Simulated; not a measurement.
# Na3Hg2: from a guess to a relaxed structure, part 2 of 4

Aim: relax a trial structure of Na3Hg2 and see where it ends.

DFT PBE, scalar-relativistic, plane waves, PAW. Earlier steps stand in the parts before.

### 3 A loose first relaxation

input.yaml reads:

```yaml
crystal:
  lattice:
    - [5.85113945, 0.0, 0.0]
    - [0.0, 5.85113945, 0.0]
    - [0.0, 0.0, 5.85113945]
  atoms:
    - { symbol: Na, position: [0.5, 0.0, 0.0] }
    - { symbol: Na, position: [0.5, 0.0, 0.5] }
    - { symbol: Na, position: [0.0, 0.5, 0.0] }
    - { symbol: Na, position: [0.5, 0.5, 0.0] }
    - { symbol: Na, position: [0.0, 0.5, 0.5] }
    - { symbol: Na, position: [0.0, 0.0, 0.5] }
    - { symbol: Hg, position: [0.25, 0.25, 0.25] }
    - { symbol: Hg, position: [0.25, 0.75, 0.75] }
    - { symbol: Hg, position: [0.75, 0.75, 0.25] }
    - { symbol: Hg, position: [0.75, 0.25, 0.75] }
basis:
  ecutwfc: 420
kpoints:
  mp_grid: { grid: [4, 4, 4] }
hamiltonian:
  xc: pbe
scf:
  occupations: { method: gaussian, width: 0.1 }
  lower_state_search: "off"
output:
  forces: true
  stress: true
  eigenvalues: true
relax:
  adjacent_minimum: "off"
  f_tol: 0.04
  max_steps: 70
  cell: { stress_tol: 0.4 }
```

Launch:

```
dft run input.yaml --threads 1 --pin off --max-ram 2560MiB --backend cpu --events-out ev --progress --plain --runs-dir out
```

Log:

```text
Warning: RAYON_NUM_THREADS=1 ignored (pool sized by the plan → 1); use --threads N
Engine: dft, x86_64-unknown-linux-gnu
Pseudopotentials: kind: paw
Pseudopotential: Na, paw, valence charge 9, recommended cutoff 420 eV (normal), Na.paw
Pseudopotential: Hg, paw, valence charge 20, recommended cutoff 420 eV (normal), Hg.paw
Functional definition: PBE
  parameter kappa = 0.804
  parameter beta = 0.06672455060314922
  exchange = pbe_x(kappa = kappa, mu = beta*pi^2/3)
  correlation = pbe_c(beta = beta)
Crystal: 10 atoms, lattice volume = 200.319 Å³
Basis set: ecut = 420 eV, 3887 PW (Γ), exchange–correlation on 80×80×80 points (8 copies of the dense FFT grid, shifted against one another)
Bands: 81, of which v1, the nominal top of the filled ones, is band 67 counted from 1 (66 counted from 0)
Symmetry: 48 space group operations
Space group: Pn-3m (ITA 224), of the structure as read, at distance tolerance 5.9e-5 Å
k-points: 10 of 64
Non-local potential: Na, projectors of the file, l = 0: 3, l = 1: 2, l = 2: 1
Non-local potential: Hg, projectors of the file, l = 0: 3, l = 1: 2, l = 2: 2, l = 3: 1
PAW form: soft (Blöchl's): semilocal exchange-correlation on the pseudo side does not see the compensation charge
PAW one-centre angular grid: Na, 110 points (default); XC on 64 Gauss nodes
PAW one-centre angular grid: Hg, 590 points (default); XC on 64 Gauss nodes
Initial density: superposition of atomic densities (neutral atoms: chi_scale 0, normalization atom), corrected by the library's trained network
Initial wavefunctions: pseudopotential atomic-orbital guess
Functional: x = pbe(κ = 0.804, μ = 0.2195149727645171), c = pbe(β = 0.06672455060314922)
SCF iter   1: F=—  HF=-64163.786717 eV  |F-HF|=—  |Δ(HF+E_count)|=         —  Δρ=3.20e-3  dr2=3.42e-2  ethr=1.77e-3  ⟨swp⟩=5.0  Hψ=2652  notcnv=0  defer=18
preconditioner: auto → LDOS  [metal: Δε(μ)=0.018 eV  Ē_g=17.981 eV  σ=0.100 eV  W_gap=0.10  n_scr=56 (ndim 8)  ℏωp=24.9 eV  f_vac=0.020  D(μ)=6.56/eV (n_scr^D=56)  β→1.0]
SCF iter   2: F=—  HF=-64163.796767 eV  |F-HF|=—  |Δ(HF+E_count)|=   1.01e-2  Δρ=2.75e-3  dr2=1.56e-2  ethr=2.55e-5  ⟨swp⟩=2.4  Hψ=1477  notcnv=0  defer=25
SCF iter   3: F=—  HF=-64163.794980 eV  |F-HF|=—  |Δ(HF+E_count)|=   1.79e-3  Δρ=1.80e-3  dr2=5.82e-3  ethr=1.17e-5  ⟨swp⟩=2.0  Hψ=1383  notcnv=0  defer=25
SCF iter   4: F=—  HF=-64163.793595 eV  |F-HF|=—  |Δ(HF+E_count)|=   1.38e-3  Δρ=3.85e-4  dr2=3.66e-4  ethr=4.35e-6  ⟨swp⟩=2.2  Hψ=1227  notcnv=0  defer=25
SCF iter   5: F=—  HF=-64163.793679 eV  |F-HF|=—  |Δ(HF+E_count)|=   8.36e-5  Δρ=2.42e-4  dr2=8.35e-5  ethr=2.73e-7  ⟨swp⟩=2.0  Hψ=1263  notcnv=0  defer=25
SCF iter   6: F=—  HF=-64163.793803 eV  |F-HF|=—  |Δ(HF+E_count)|=   1.24e-4  Δρ=3.15e-5  dr2=1.47e-6  ethr=6.23e-8  ⟨swp⟩=2.0  Hψ=1261  notcnv=0  defer=25
SCF iter   7: F=—  HF=-64163.793807 eV  |F-HF|=—  |Δ(HF+E_count)|=   3.71e-6  Δρ=8.92e-6  dr2=1.49e-7  ethr=1.10e-9  ⟨swp⟩=2.0  Hψ=959  notcnv=0  defer=25
SCF iter   8: F=-64163.793807 eV  HF=-64163.793807 eV  |F-HF|=1.62e-9  |Δ(HF+E_count)|=   1.37e-7  Δρ=7.35e-7  dr2=6.96e-10  ethr=7.46e-11  ⟨swp⟩=10.5  Hψ=3513  notcnv=0
SCF 1 converged in 8 iterations: F = -64163.793807 eV  dr2 = 6.96e-10
relax step   1: F+E_penalty+E_count = -64163.79380733 eV  Δ(F+E_penalty+E_count) = +0.000e0 eV  max|allowed force component| = 3.701e-18 eV/Å  Δτ_max = 0.0000 Å  P = +27.984 GPa  Ω = 200.319 Å³  (8 SCF iters, dr2 threshold 1.00e-7 eV, accepted)
Crystal: 10 atoms, lattice volume = 231.067 Å³
Basis set: ecut = 420 eV, 4553 PW (Γ), exchange–correlation on 80×80×80 points (8 copies of the dense FFT grid, shifted against one another)
Initial density: handed on by an earlier stage of this run
Initial wavefunctions: those handed on with the density
iter 1 solved again at ethr=9.87e-5 eV; its pass at ethr=3.10e-3 eV (dr2=1.32e-1 eV) is discarded
SCF iter   1: F=—  HF=-64167.928129 eV  |F-HF|=—  |Δ(HF+E_count)|=         —  Δρ=6.16e-3  dr2=1.36e-1  ethr=9.87e-5  ⟨swp⟩=1.7  Hψ=3651  notcnv=0
preconditioner: auto → LDOS  [metal: Δε(μ)=0.009 eV  Ē_g=10.415 eV  σ=0.100 eV  W_gap=0.05  n_scr=56 (ndim 8)  ℏωp=18.0 eV  f_vac=0.035  D(μ)=6.26/eV (n_scr^D=32)  β→1.0]
SCF iter   2: F=—  HF=-64167.894531 eV  |F-HF|=—  |Δ(HF+E_count)|=   3.36e-2  Δρ=6.47e-3  dr2=8.00e-2  ethr=9.87e-5  ⟨swp⟩=2.0  Hψ=1580  notcnv=0
SCF iter   3: F=—  HF=-64167.873039 eV  |F-HF|=—  |Δ(HF+E_count)|=   2.15e-2  Δρ=1.07e-3  dr2=4.74e-3  ethr=5.97e-5  ⟨swp⟩=2.0  Hψ=1573  notcnv=0  defer=10
SCF iter   4: F=—  HF=-64167.872051 eV  |F-HF|=—  |Δ(HF+E_count)|=   9.88e-4  Δρ=4.03e-4  dr2=4.04e-4  ethr=3.54e-6  ⟨swp⟩=2.0  Hψ=1022  notcnv=0  defer=10
SCF iter   5: F=—  HF=-64167.872988 eV  |F-HF|=—  |Δ(HF+E_count)|=   9.36e-4  Δρ=1.44e-4  dr2=5.41e-5  ethr=3.01e-7  ⟨swp⟩=2.0  Hψ=1263  notcnv=0  defer=10
SCF iter   6: F=—  HF=-64167.873009 eV  |F-HF|=—  |Δ(HF+E_count)|=   2.17e-5  Δρ=2.41e-5  dr2=1.72e-6  ethr=4.04e-8  ⟨swp⟩=2.0  Hψ=1203  notcnv=0  defer=10
SCF iter   7: F=-64167.873011 eV  HF=-64167.873011 eV  |F-HF|=1.11e-7  |Δ(HF+E_count)|=   1.70e-6  Δρ=5.30e-6  dr2=9.57e-8  ethr=7.46e-10  ⟨swp⟩=8.3  Hψ=3278  notcnv=0
SCF 2 converged in 7 iterations: F = -64167.873011 eV  dr2 = 9.57e-8
relax step   2: F+E_penalty+E_count = -64167.87301123 eV  Δ(F+E_penalty+E_count) = -4.079e0 eV  max|allowed force component| = 1.723e-17 eV/Å  Δτ_max = 0.0000 Å  P = +15.799 GPa  Ω = 231.067 Å³  energy of the carried Pulay correction = -5.519e-3 eV  (7 SCF iters, dr2 threshold 1.00e-6 eV, accepted)
Crystal: 10 atoms, lattice volume = 264.810 Å³
Basis set: ecut = 420 eV, 5185 PW (Γ), exchange–correlation on 80×80×80 points (8 copies of the dense FFT grid, shifted against one another)
iter 1 solved again at ethr=1.14e-4 eV; its pass at ethr=3.10e-3 eV (dr2=1.53e-1 eV) is discarded
SCF iter   1: F=—  HF=-64170.393504 eV  |F-HF|=—  |Δ(HF+E_count)|=         —  Δρ=5.96e-3  dr2=1.65e-1  ethr=1.14e-4  ⟨swp⟩=1.7  Hψ=3344  notcnv=0
preconditioner: auto → LDOS  [metal: Δε(μ)=0.028 eV  Ē_g=9.927 eV  σ=0.100 eV  W_gap=0.16  n_scr=80 (ndim 8)  ℏωp=16.8 eV  f_vac=0.090  D(μ)=4.97/eV (n_scr^D=26)  β→1.0]
SCF iter   2: F=—  HF=-64170.354967 eV  |F-HF|=—  |Δ(HF+E_count)|=   3.85e-2  Δρ=6.79e-3  dr2=1.08e-1  ethr=1.14e-4  ⟨swp⟩=2.1  Hψ=1581  notcnv=0
SCF iter   3: F=—  HF=-64170.323688 eV  |F-HF|=—  |Δ(HF+E_count)|=   3.13e-2  Δρ=1.05e-3  dr2=5.03e-3  ethr=8.07e-5  ⟨swp⟩=2.0  Hψ=1609  notcnv=0  defer=18
SCF iter   4: F=—  HF=-64170.322479 eV  |F-HF|=—  |Δ(HF+E_count)|=   1.21e-3  Δρ=3.50e-4  dr2=3.20e-4  ethr=3.75e-6  ⟨swp⟩=2.0  Hψ=1019  notcnv=0  defer=18
SCF iter   5: F=—  HF=-64170.323864 eV  |F-HF|=—  |Δ(HF+E_count)|=   1.39e-3  Δρ=1.07e-4  dr2=3.87e-5  ethr=2.39e-7  ⟨swp⟩=2.0  Hψ=1260  notcnv=0  defer=18
SCF iter   6: F=—  HF=-64170.323892 eV  |F-HF|=—  |Δ(HF+E_count)|=   2.81e-5  Δρ=1.96e-5  dr2=1.51e-6  ethr=2.89e-8  ⟨swp⟩=2.0  Hψ=945  notcnv=0  defer=18
SCF iter   7: F=-64170.323894 eV  HF=-64170.323894 eV  |F-HF|=5.03e-8  |Δ(HF+E_count)|=   1.59e-6  Δρ=4.08e-6  dr2=6.41e-8  ethr=7.46e-10  ⟨swp⟩=8.7  Hψ=3233  notcnv=0
SCF 3 converged in 7 iterations: F = -64170.323894 eV  dr2 = 6.41e-8
relax step   3: F+E_penalty+E_count = -64170.32389409 eV  Δ(F+E_penalty+E_count) = -2.451e0 eV  max|allowed force component| = 1.960e-17 eV/Å  Δτ_max = 0.0000 Å  P = +8.158 GPa  Ω = 264.810 Å³  energy of the carried Pulay correction = -1.074e-2 eV  (7 SCF iters, dr2 threshold 1.00e-6 eV, accepted)
[... 12 lines left out ...]
relax step   4: F+E_penalty+E_count = -64171.53003626 eV  Δ(F+E_penalty+E_count) = -1.206e0 eV  max|allowed force component| = 1.041e-17 eV/Å  Δτ_max = 0.0000 Å  P = +2.325 GPa  Ω = 302.677 Å³  energy of the carried Pulay correction = -1.579e-2 eV  (7 SCF iters, dr2 threshold 1.00e-6 eV, accepted)
[... 11 lines left out ...]
relax step   5: F+E_penalty+E_count = -64171.64704474 eV  Δ(F+E_penalty+E_count) = -1.170e-1 eV  max|allowed force component| = 2.076e-17 eV/Å  Δτ_max = 0.0000 Å  P = -0.237 GPa  Ω = 320.942 Å³  energy of the carried Pulay correction = -1.797e-2 eV  (6 SCF iters, dr2 threshold 1.00e-6 eV, accepted)
[... 13 lines left out ...]
relax step   6: F+E_penalty+E_count = -64172.16798348 eV  Δ(F+E_penalty+E_count) = -5.209e-1 eV  max|allowed force component| = 1.972e-17 eV/Å  Δτ_max = 0.0000 Å  P = +2.704 GPa  Ω = 320.942 Å³  stress off target by 2.70e0 GPa  SCF on the basis re-selected at this cell (its energy is not comparable with the rows above)  (8 SCF iters)
[... 12 lines left out ...]
relax step   7: F+E_penalty+E_count = -64172.44076065 eV  Δ(F+E_penalty+E_count) = -2.728e-1 eV  max|allowed force component| = 5.320e-18 eV/Å  Δτ_max = 0.0000 Å  P = +1.603 GPa  Ω = 341.738 Å³  energy of the carried Pulay correction = -2.807e-3 eV  (6 SCF iters, dr2 threshold 1.00e-6 eV, accepted)
[... 12 lines left out ...]
relax step   8: F+E_penalty+E_count = -64172.63985711 eV  Δ(F+E_penalty+E_count) = -1.991e-1 eV  max|allowed force component| = 1.110e-17 eV/Å  Δτ_max = 0.0000 Å  P = +0.356 GPa  Ω = 377.278 Å³  energy of the carried Pulay correction = -1.040e-2 eV  (7 SCF iters, dr2 threshold 1.00e-6 eV, accepted)
Basis set: ecut = 420 eV, 7249 PW (Γ), exchange–correlation on 100×100×100 points (8 copies of the dense FFT grid, shifted against one another)
iter 1 solved again at ethr=1.92e-7 eV; its pass at ethr=3.10e-3 eV (dr2=2.57e-4 eV) is discarded
SCF iter   1: F=—  HF=-64172.602237 eV  |F-HF|=—  |Δ(HF+E_count)|=         —  Δρ=5.24e-4  dr2=3.27e-4  ethr=1.92e-7  ⟨swp⟩=3.0  Hψ=4955  notcnv=0
preconditioner: auto → LDOS  [metal: Δε(μ)=0.041 eV  Ē_g=8.656 eV  σ=0.100 eV  W_gap=0.23  n_scr=80 (ndim 8)  ℏωp=14.0 eV  f_vac=0.211  D(μ)=8.15/eV (n_scr^D=56)  β→1.0]
SCF iter   2: F=—  HF=-64172.645619 eV  |F-HF|=—  |Δ(HF+E_count)|=   4.34e-2  Δρ=9.73e-5  dr2=1.21e-4  ethr=1.92e-7  ⟨swp⟩=2.9  Hψ=1310  notcnv=0
SCF iter   3: F=—  HF=-64172.645455 eV  |F-HF|=—  |Δ(HF+E_count)|=   1.64e-4  Δρ=5.49e-5  dr2=3.29e-5  ethr=9.02e-8  ⟨swp⟩=2.0  Hψ=965  notcnv=0
SCF iter   4: F=—  HF=-64172.645608 eV  |F-HF|=—  |Δ(HF+E_count)|=   1.53e-4  Δρ=3.34e-5  dr2=1.48e-5  ethr=2.45e-8  ⟨swp⟩=1.6  Hψ=817  notcnv=0
SCF iter   5: F=—  HF=-64172.645605 eV  |F-HF|=—  |Δ(HF+E_count)|=   3.05e-6  Δρ=9.86e-6  dr2=1.03e-6  ethr=1.10e-8  ⟨swp⟩=2.1  Hψ=1009  notcnv=0
SCF iter   6: F=—  HF=-64172.644935 eV  |F-HF|=—  |Δ(HF+E_count)|=   6.70e-4  Δρ=4.71e-6  dr2=2.76e-7  ethr=7.69e-10  ⟨swp⟩=2.0  Hψ=1081  notcnv=0
SCF iter   7: F=—  HF=-64172.644935 eV  |F-HF|=—  |Δ(HF+E_count)|=   4.28e-8  Δρ=1.31e-6  dr2=2.60e-8  ethr=2.06e-10  ⟨swp⟩=2.0  Hψ=1008  notcnv=0
SCF iter   8: F=-64172.644935 eV  HF=-64172.644935 eV  |F-HF|=1.89e-10  |Δ(HF+E_count)|=   1.09e-8  Δρ=5.59e-7  dr2=3.89e-9  ethr=4.78e-12  ⟨swp⟩=6.9  Hψ=2882  notcnv=0
SCF 9 converged in 8 iterations: F = -64172.644935 eV  dr2 = 3.89e-9
relax step   9: F+E_penalty+E_count = -64172.64493469 eV  Δ(F+E_penalty+E_count) = -5.078e-3 eV  max|allowed force component| = 1.110e-17 eV/Å  Δτ_max = 0.0000 Å  P = +0.347 GPa  Ω = 377.278 Å³  stress off target by 3.47e-1 GPa  SCF on the basis re-selected at this cell (its energy is not comparable with the rows above)  (8 SCF iters)
basis re-selected at this cell: Δ(F+E_penalty+E_count) = -5.078e-3 eV, ΔP = -0.008 GPa vs the last step (what re-selecting the basis moved, of the pressure what is left beyond the Pulay correction that the steps carried, after the strain that the cell walked since its last selection, with what the two solves' SCF thresholds leave and, on support functions, any second-order correction that the steps lacked; it is no measure of the basis error at this ecutwfc). The dense FFT grid was sized anew with the basis: this SCF ran on 50×50×50 points, the steps before it on 48×48×48, so part of this shift can come from that change (see relax.cell in the input reference). This SCF's stress stands 3.47e-1 GPa from its target on what of the cell is left free (relax.cell.stress_tol is 4.00e-1 GPa) and its largest allowed force component is 1.11e-17 eV/Å (relax.f_tol is 4.00e-2 eV/Å): within both
SCF converged after 8 iterations
Free energy (F): -64172.644935 eV
Harris-Foulkes:  -64172.644935 eV  (|F-HF|=1.89e-10)
Internal energy: -64172.603920 eV  (E = F + TS)
E sigma→0 (E₀):  -64172.624428 eV
Entropy (-TS):   -0.041014 eV (-4.101 meV/atom)
Fermi energy:    4.158429 eV
--- Per-component energies (eV) ---
  E_band       = -3744.862398
  E_kinetic    = 3143.050750
  E_local      = -24225.676835  (includes V_loc(G=0)·N_el)
  E_nonlocal   = 977.542886
  E_hartree    = 9860.124492
  E_xc         = -1113.681728
  E_vxc        = -1346.496161  (∫ρ·V_xc dr)
  E_paw        = -41359.242087  (= ΣΔE_a)
  E_vpaw       = -2013.528124  (= ΣTr[D̂ρ^β])
  E_aug_tail   = 0.003430  (compensation charges beyond the density's cutoff)
  E_ewald      = -11454.724830
  E_smearing   = -0.041014  (= −TS)
  E_closure    = 0.000000  (closes the sum)
  Σ components = -64172.644935   (vs F -64172.644935, Δ=0.00e0)
--- Forces (eV/Å), atoms counted from 1 ---
  atom   1  Na    -0.00000000     0.00000000     0.00000000
  atom   2  Na     0.00000000    -0.00000000    -0.00000000
  atom   3  Na    -0.00000000     0.00000000     0.00000000
  atom   4  Na     0.00000000    -0.00000000    -0.00000000
  atom   5  Na     0.00000000    -0.00000000    -0.00000000
  atom   6  Na    -0.00000000     0.00000000     0.00000000
  atom   7  Hg    -0.00000000     0.00000000    -0.00000000
  atom   8  Hg    -0.00000000     0.00000000     0.00000000
  atom   9  Hg    -0.00000000     0.00000000     0.00000000
  atom  10  Hg    -0.00000000     0.00000000    -0.00000000
  max |Σ_I F_I| component: 1.16e-18 eV/Å
--- Stress (GPa, compression-positive) ---
        0.347367       0.000000       0.000000
        0.000000       0.347367       0.000000
        0.000000       0.000000       0.347367
  P = ⅓ Tr σ = 0.3474 GPa (3.474 kbar)
--- Band table (eV; the first three rows and the last of 10) ---
  k-point 0: bands = ["-111.1598", "-111.1598", "-111.1598", "-111.1598", "-59.5990", "-59.5990", "-59.5990", "-59.5990", "-59.5990", "-59.5990", "-59.5990", "-59.5990", "-59.5838", "-59.5838", "-59.5838", "-59.5838", "-48.6103", "-48.6097", "-48.6097", "-48.6087", "-48.6087", "-48.6082", "-20.5458", "-20.5458", "-20.5458", "-20.5440", "-20.5440", "-20.5440", "-20.5394", "-20.5394", "-20.5394", "-20.5388", "-20.5388", "-20.5388", "-20.5169", "-20.5169", "-20.5169", "-20.5165", "-20.5165", "-20.5165", "-3.1226", "-3.1226", "-3.0752", "-3.0752", "-3.0752", "-3.0366", "-3.0296", "-3.0296", "-3.0296", "-3.0151", "-3.0151", "-3.0151", "-2.9823", "-2.9823", "-2.9581", "-2.9581", "-2.9581", "-2.9561", "-2.9561", "-2.9561", "-1.3933", "-0.0793", "-0.0793", "-0.0793", "3.1153", "3.1153", "4.1202", "5.1693", "5.1693", "5.1693", "5.8824", "5.8824", "5.8824", "6.7380", "6.7380", "6.7380", "7.3264", "7.3264", "7.3264", "7.5533", "8.0962"]
  k-point 1: bands = ["-111.1598", "-111.1598", "-111.1598", "-111.1598", "-59.5990", "-59.5990", "-59.5990", "-59.5990", "-59.5990", "-59.5990", "-59.5990", "-59.5990", "-59.5838", "-59.5838", "-59.5838", "-59.5838", "-48.6102", "-48.6098", "-48.6096", "-48.6089", "-48.6087", "-48.6083", "-20.5455", "-20.5455", "-20.5441", "-20.5441", "-20.5426", "-20.5400", "-20.5396", "-20.5395", "-20.5395", "-20.5390", "-20.5390", "-20.5378", "-20.5208", "-20.5206", "-20.5168", "-20.5168", "-20.5165", "-20.5165", "-3.1148", "-3.1100", "-3.0810", "-3.0688", "-3.0688", "-3.0442", "-3.0340", "-3.0340", "-3.0259", "-3.0101", "-3.0086", "-3.0086", "-2.9864", "-2.9785", "-2.9705", "-2.9617", "-2.9617", "-2.9603", "-2.9603", "-2.9600", "-1.2553", "-0.3589", "-0.0713", "-0.0713", "3.3151", "3.4928", "4.3616", "4.6694", "4.9433", "4.9433", "5.2691", "5.7769", "5.7769", "6.0962", "6.9122", "6.9122", "7.1095", "7.7295", "7.7295", "8.3582", "8.8740"]
  k-point 2: bands = ["-111.1598", "-111.1598", "-111.1598", "-111.1598", "-59.5990", "-59.5990", "-59.5990", "-59.5990", "-59.5990", "-59.5990", "-59.5990", "-59.5990", "-59.5838", "-59.5838", "-59.5838", "-59.5838", "-48.6100", "-48.6100", "-48.6092", "-48.6092", "-48.6085", "-48.6085", "-20.5451", "-20.5451", "-20.5443", "-20.5443", "-20.5401", "-20.5401", "-20.5394", "-20.5394", "-20.5393", "-20.5393", "-20.5304", "-20.5304", "-20.5303", "-20.5303", "-20.5168", "-20.5168", "-20.5166", "-20.5166", "-3.0970", "-3.0970", "-3.0780", "-3.0780", "-3.0593", "-3.0593", "-3.0415", "-3.0415", "-2.9998", "-2.9998", "-2.9998", "-2.9998", "-2.9970", "-2.9970", "-2.9696", "-2.9696", "-2.9693", "-2.9693", "-2.9624", "-2.9624", "-0.8686", "-0.8686", "-0.0632", "-0.0632", "3.8796", "3.8796", "4.3092", "4.3092", "4.7221", "4.7221", "5.0516", "5.0516", "6.0660", "6.0660", "6.3726", "6.3726", "8.1534", "8.1534", "8.9917", "8.9917", "9.1444"]
  k-point 9: bands = ["-111.1598", "-111.1598", "-111.1598", "-111.1598", "-59.5990", "-59.5990", "-59.5990", "-59.5990", "-59.5990", "-59.5990", "-59.5990", "-59.5990", "-59.5838", "-59.5838", "-59.5838", "-59.5838", "-48.6093", "-48.6093", "-48.6093", "-48.6092", "-48.6092", "-48.6092", "-20.5407", "-20.5396", "-20.5394", "-20.5394", "-20.5392", "-20.5392", "-20.5313", "-20.5313", "-20.5313", "-20.5305", "-20.5305", "-20.5305", "-20.5304", "-20.5304", "-20.5304", "-20.5302", "-20.5302", "-20.5302", "-3.0957", "-3.0957", "-3.0957", "-3.0735", "-3.0735", "-3.0735", "-3.0501", "-3.0501", "-3.0006", "-3.0006", "-3.0006", "-2.9850", "-2.9842", "-2.9842", "-2.9702", "-2.9702", "-2.9702", "-2.9605", "-2.9605", "-2.9605", "-0.4450", "-0.4450", "-0.4450", "-0.3035", "2.8147", "2.8147", "2.8147", "3.5816", "6.4032", "6.4032", "6.4032", "6.6656", "6.6656", "7.1575", "7.1575", "7.1575", "8.1491", "8.1491", "8.1491", "9.0326", "9.1587"]
--- Relaxed structure (7 steps of the walk, 7 accepted, 2 SCFs on fresh bases) ---
  F+E_penalty+E_count = -64172.64493469 eV   max|allowed force component| = 1.110e-17 eV/Å   (the final SCF, on the basis selected at the relaxed cell)
  cell:  # Å, volume = 377.2779 Å³
    - [7.225819890104706, 2.69630192214213e-33, 7.7037197775489426e-34]
    - [3.2098832406453926e-33, 7.225819890104706, -1.0271626370065257e-33]
    - [2.311115933264683e-33, -1.0271626370065257e-33, 7.225819890104706]
  atoms:
    - { symbol: Na, position: [0.49999999999999994, 1.3468340987690204e-34, -5.6817139347586995e-34] }
    - { symbol: Na, position: [0.49999999999999994, 1.5182688289225958e-34, 0.49999999999999994] }
    - { symbol: Na, position: [-5.4000386371134015e-34, 0.49999999999999994, 4.182640438277986e-34] }
    - { symbol: Na, position: [0.49999999999999994, 0.49999999999999994, 3.9393290188398684e-35] }
    - { symbol: Na, position: [-4.789730997766675e-34, 0.49999999999999994, 0.49999999999999994] }
    - { symbol: Na, position: [-3.4251105457442217e-34, 1.0519663629048723e-34, 0.49999999999999994] }
    - { symbol: Hg, position: [0.24999999999999997, 0.24999999999999997, 0.24999999999999997] }
    - { symbol: Hg, position: [0.24999999999999997, 0.7499999999999999, 0.7499999999999999] }
    - { symbol: Hg, position: [0.7499999999999999, 0.7499999999999999, 0.24999999999999997] }
    - { symbol: Hg, position: [0.7499999999999999, 0.24999999999999997, 0.7499999999999999] }
```

It took 94 s on 1 thread of Intel Xeon Platinum 8488C (Sapphire Rapids), shared host; peak memory 0.71 GiB.

The steps of the relaxation:

| step | E - E(step 1) (eV/cell) | largest force component (eV/Å) | pressure (GPa) | volume (Å³) |
| --- | --- | --- | --- | --- |
| 1 | 0.0000 | 0.0000 | 27.98 | 200.32 |
| 2 | -4.0792 | 0.0000 | 15.80 | 231.07 |
| 3 | -6.5301 | 0.0000 | 8.16 | 264.81 |
| 4 | -7.7362 | 0.0000 | 2.33 | 302.68 |
| 5 | -7.8532 | 0.0000 | -0.24 | 320.94 |
| 6 | -8.3742 | 0.0000 | 2.70 | 320.94 |
| 7 | -8.6470 | 0.0000 | 1.60 | 341.74 |
| 8 | -8.8461 | 0.0000 | 0.36 | 377.28 |
| 9 | -8.8511 | 0.0000 | 0.35 | 377.28 |

Step 1 is the start. Steps 6, 9 each repeat the geometry before them on a plane-wave basis chosen anew, so the energy can jump there without any move.

|  | before | after | change |
| --- | --- | --- | --- |
| a (Å) | 5.851 | 7.226 | +23.5 % |
| b (Å) | 5.851 | 7.226 | +23.5 % |
| c (Å) | 5.851 | 7.226 | +23.5 % |
| volume (Å³/atom) | 20.03 | 37.73 | +88.3 % |
| shortest distance (Å) | 2.534 | 3.129 | +23.5 % |
| space group (0.01 Å) | Pn-3m | Pn-3m | same |

The run keeps the 48 symmetry operations of the start, so it could not have lowered the symmetry.

[end of part 2 of 4]
